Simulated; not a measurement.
**triplet H2: levels of theory compared**

Aim: a comparison of 6 runs (UHF/3-21G, U-r2SCAN0/3-21G, USVWN5/3-21G, UHSE06/cc-pVTZ, UBCCD(T)/3-21G, UCCSDTQ/cc-pVTZ) of triplet H2. 

The results are computed with an electronic-structure code.

23 further runs of the same task are left out: 23 set aside as unsound or not needed.

## Step 1: The structure to begin with

The species is H2 (2 atoms), meant as a triplet with charge 0. SMILES of the parent species: `[H][H]`. Geometry: relaxed at PBE0-D4/def2-TZVP. That shape belongs to the parent species and isn't relaxed for this state.

Bond lengths: H1–H2 0.746 Å.

## Step 2: The energy at UHF/3-21G (run 1)

molecule.yaml reads:

```yaml
crystal:
  periodic: [false, false, false]
  atoms:
    - {symbol: H, position_ang: [0.319300, -0.099200, 0.165500]}
    - {symbol: H, position_ang: [-0.319300, 0.099200, -0.165500]}
basis:
  gaussian:
    orbitals: 3-21G.json
hamiltonian:
  xc: hf
magnetization:
  spin_polarized: true
  initial_magnetization: 2
accuracy: high
```

The basis set 3-21G is read from a file made from the Basis Set Exchange's data (not shown).

Run with:

```
dft run molecule.yaml --threads 1 --pin off --max-ram 2610MiB --events-out events.jsonl --progress --plain --runs-dir runs
```

What it wrote:

```text
Warning: RAYON_NUM_THREADS=1 ignored (pool sized by the plan → 1); use --threads N
Functional definition: HF
  name "HF"
  exchange = exact_x
  correlation = 0
42 factors; integrals over basis functions are off by at most 3.2e-8 eV
mean field evaluation 1: about -20.2342 eV, gradient 4.8e0 eV
mean field evaluation 2: about -20.2601 eV, gradient 4.9e0 eV
mean field evaluation 4: about -20.4465 eV, gradient 3.5e-2 eV
mean field evaluation 8: about -20.4471 eV, gradient 7.1e-9 eV
mean field -20.44705002 eV, -0.7514152286 hartree, gradient 5.9e-8 eV, S^2 2.000000; 0 other end points of the search recorded, 0 dependent functions left out
reference -20.44705002 eV, -0.7514152286 hartree; 2, 0 occupied and 2, 4 virtual orbitals, 42 factors
Total energy: -20.44705002 eV, -0.7514152286 hartree
```

It took 0.04 s on 1 thread of Arm Neoverse V1, shared host.

## Step 3: A single-point energy at U-r2SCAN0/3-21G (run 2)

run.yaml reads:

```yaml
crystal:
  periodic: [false, false, false]
  atoms:
    - {symbol: H, position_ang: [0.319300, -0.099200, 0.165500]}
    - {symbol: H, position_ang: [-0.319300, 0.099200, -0.165500]}
basis:
  gaussian: {orbitals: 3-21G.json}
magnetization: {spin_polarized: true, initial_magnetization: 2}
hamiltonian: {xc: {name: r2SCAN0}}
accuracy: high
```

The basis set 3-21G is read from a file made from the Basis Set Exchange's data (not shown).

Run with:

```
dft run run.yaml --threads 1 --pin off --max-ram 2610MiB --events-out events.jsonl --progress --plain --runs-dir runs
```

What it wrote:

```text
Warning: RAYON_NUM_THREADS=1 ignored (pool sized by the plan → 1); use --threads N
Functional definition: r2SCAN0
  name "r2SCAN0"
  parameter a = 0.25
  parameter k0 = 0.174
  parameter k1 = 0.065
  parameter a1 = 4.9479
  exchange = (1 - a)*r2scan_x(k0 = k0, k1 = k1, a1 = a1) + a*exact_x
  correlation = r2scan_c
42 factors; integrals over basis functions are off by at most 3.2e-8 eV
mean field evaluation 1: about -20.6412 eV, gradient 2.4e0 eV
mean field evaluation 2: about -20.6858 eV, gradient 1.6e-1 eV
mean field evaluation 4: about -20.6881 eV, gradient 2.3e-1 eV
mean field evaluation 8: about -20.6886 eV, gradient 6.8e-6 eV
mean field -20.68858783 eV, -0.7602915795 hartree, gradient 2.9e-8 eV, S^2 2.000000; 0 other end points of the search recorded, 0 dependent functions left out
reference -20.68858813 eV, -0.7602915907 hartree; 2, 0 occupied and 2, 4 virtual orbitals, 42 factors
Total energy: -20.68858813 eV, -0.7602915907 hartree
```

Wall time 0.62 s (1 thread of Arm Neoverse V1, shared host).

Runs 3 to 4 aren't shown in full; the table further down has their settings and results.

## Step 4: A single-point energy at UBCCD(T)/3-21G (run 5)

input.yaml reads:

```yaml
crystal:
  periodic: [false, false, false]
  atoms:
    - symbol: H
      position_ang: [0.319300, -0.099200, 0.165500]
    - symbol: H
      position_ang: [-0.319300, 0.099200, -0.165500]
basis:
  gaussian:
    orbitals: 3-21G.json
accuracy: high
scf:
  omitted_lower_state_checks: [cluster_reference, increment]
magnetization:
  spin_polarized: true
  initial_magnetization: 2
correlation:
  method: bccd_t
  frozen_orbitals: {H: 0}
```

The basis set 3-21G is read from a file made from the Basis Set Exchange's data (not shown).

Run with:

```
dft run input.yaml --threads 1 --pin off --max-ram 2610MiB --events-out events.jsonl --progress --plain --runs-dir runs
```

What it wrote:

```text
Warning: RAYON_NUM_THREADS=1 ignored (pool sized by the plan → 1); use --threads N
Functional definition: HF
  name "HF"
  exchange = exact_x
  correlation = 0
these checks for a lower state are left out or cut short: cluster_reference, increment
42 factors; integrals over basis functions are off by at most 3.2e-8 eV
mean field evaluation 1: about -20.2342 eV, gradient 4.8e0 eV
mean field evaluation 2: about -20.2601 eV, gradient 4.9e0 eV
mean field evaluation 4: about -20.4465 eV, gradient 3.5e-2 eV
mean field evaluation 8: about -20.4471 eV, gradient 7.1e-9 eV
mean field -20.44705002 eV, -0.7514152286 hartree, gradient 5.9e-8 eV, S^2 2.000000; 0 other end points of the search recorded, 0 dependent functions left out
reference -20.44705002 eV, -0.7514152286 hartree; 2, 0 occupied and 2, 4 virtual orbitals, 42 factors
second order -0.02347685 eV of doubles, -0.00000000 eV of singles
cycle   1  -0.03067230 eV  change   -7.2e-3 eV  update   5.1e-3
cycle   2  -0.03385080 eV  change   -3.2e-3 eV  update   1.6e-3
cycle   3  -0.03384973 eV  change    1.1e-6 eV  update   2.6e-5
cycle   4  -0.03384997 eV  change   -2.4e-7 eV  update   2.2e-7
cycle   5  -0.03384995 eV  change    2.5e-8 eV  update   2.3e-8
cycle   6  -0.03384995 eV  change   -1.4e-9 eV  update   1.7e-9
cycle   7  -0.03384995 eV  change    1.1e-9 eV  update  7.2e-10
cycle   8  -0.03384995 eV  change  -8.0e-10 eV  update  7.2e-10
cycle   9  -0.03384995 eV  change   -1.7e-9 eV  update  2.1e-10
cycle  10  -0.03384995 eV  change    1.2e-9 eV  update  6.9e-10
cycle  11  -0.03384995 eV  change   1.9e-10 eV  update  1.1e-10
perturbative correction 0.00000000 eV, 0.0000000000 hartree
Total energy: -20.48089996 eV, -0.7526591912 hartree
Checks for a lower state left out: cluster_reference, increment
```

Run time: 0.16 s. Hardware: 1 thread of Arm Neoverse V1, shared host.

## Step 5: The energy at UCCSDTQ/cc-pVTZ (run 6)

input.yaml reads:

```yaml
crystal:
  periodic: [false, false, false]
  atoms:
    - {symbol: H, position_ang: [0.319300, -0.099200, 0.165500]}
    - {symbol: H, position_ang: [-0.319300, 0.099200, -0.165500]}
basis:
  gaussian:
    orbitals: cc-pVTZ
magnetization:
  spin_polarized: true
  initial_magnetization: 2
correlation:
  method: ccsdtq
  frozen_orbitals: {H: 0}
accuracy: high
scf:
  omitted_lower_state_checks: [cluster_reference, increment]
```

Run with:

```
dft run input.yaml --threads 1 --pin off --max-ram 2610MiB --events-out events.jsonl --progress --plain --runs-dir runs
```

What it wrote:

```text
Warning: RAYON_NUM_THREADS=1 ignored (pool sized by the plan → 1); use --threads N
Functional definition: HF
  name "HF"
  exchange = exact_x
  correlation = 0
these checks for a lower state are left out or cut short: cluster_reference, increment
315 factors; integrals over basis functions are off by at most 2.9e-9 eV
mean field evaluation 1: about -20.7355 eV, gradient 6.6e0 eV
mean field evaluation 2: about -20.7403 eV, gradient 6.5e0 eV
mean field evaluation 4: about -21.1408 eV, gradient 5.3e-2 eV
mean field evaluation 8: about -21.1405 eV, gradient 2.1e-4 eV
mean field -21.14051902 eV, -0.7768997445 hartree, gradient 8.6e-9 eV, S^2 2.000000; 0 other end points of the search recorded, 0 dependent functions left out
reference -21.14051902 eV, -0.7768997445 hartree; 2, 0 occupied and 26, 28 virtual orbitals, 315 factors
second order -0.10520108 eV of doubles, -0.00000000 eV of singles
cycle   1  -0.13235401 eV  change   -2.7e-2 eV  update   1.1e-2
cycle   2  -0.14385113 eV  change   -1.1e-2 eV  update   3.6e-3
cycle   3  -0.14383326 eV  change    1.8e-5 eV  update   3.0e-4
cycle   4  -0.14383965 eV  change   -6.4e-6 eV  update   5.3e-5
cycle   5  -0.14383826 eV  change    1.4e-6 eV  update   5.1e-6
cycle   6  -0.14383871 eV  change   -4.5e-7 eV  update   7.2e-7
cycle   7  -0.14383860 eV  change    1.1e-7 eV  update   5.4e-8
cycle   8  -0.14383862 eV  change   -2.5e-8 eV  update   7.2e-9
cycle   9  -0.14383862 eV  change    3.9e-9 eV  update   2.0e-9
cycle  10  -0.14383862 eV  change   9.7e-12 eV  update   1.3e-9
cycle  11  -0.14383862 eV  change  -2.5e-10 eV  update  4.2e-10
cycle  12  -0.14383862 eV  change  -9.3e-12 eV  update  5.9e-12
Total energy: -21.28435764 eV, -0.7821857163 hartree
Checks for a lower state left out: cluster_reference, increment
```

It took 2.1 s on 1 thread of Arm Neoverse V1, shared host.

## Step 6: Overview of the runs

| run | level | frozen core orbitals | energy (Eh) | ⟨S²⟩ | wall time |
| --- | --- | --- | --- | --- | --- |
| 1 | UHF/3-21G | – | -0.751415 | 2.000 | 0.04 s |
| 2 | U-r2SCAN0/3-21G | – | -0.760292 | 2.000 | 0.62 s |
| 3 | USVWN5/3-21G | – | -0.721352 | 2.000 | 0.16 s |
| 4 | UHSE06/cc-pVTZ | – | -0.789690 | 2.000 | 0.54 s |
| 5 | UBCCD(T)/3-21G | 0 | -0.752659 | 2.000 | 0.16 s |
| 6 | UCCSDTQ/cc-pVTZ | 0 | -0.782186 | 2.000 | 2.1 s |

## Step 7: Outcome

```
                                quantity        value
                     run 6: total energy  -0.78219 Eh
               run 6: correlation energy     -5.3 mEh
run 6: ⟨S²⟩ of the reference determinant        2.000
                    run 6: T1 diagnostic        0.001
```

In words: Totals of different functionals can't be ranked against each other. All runs together took 3.6 s, the longest 2.1 s.
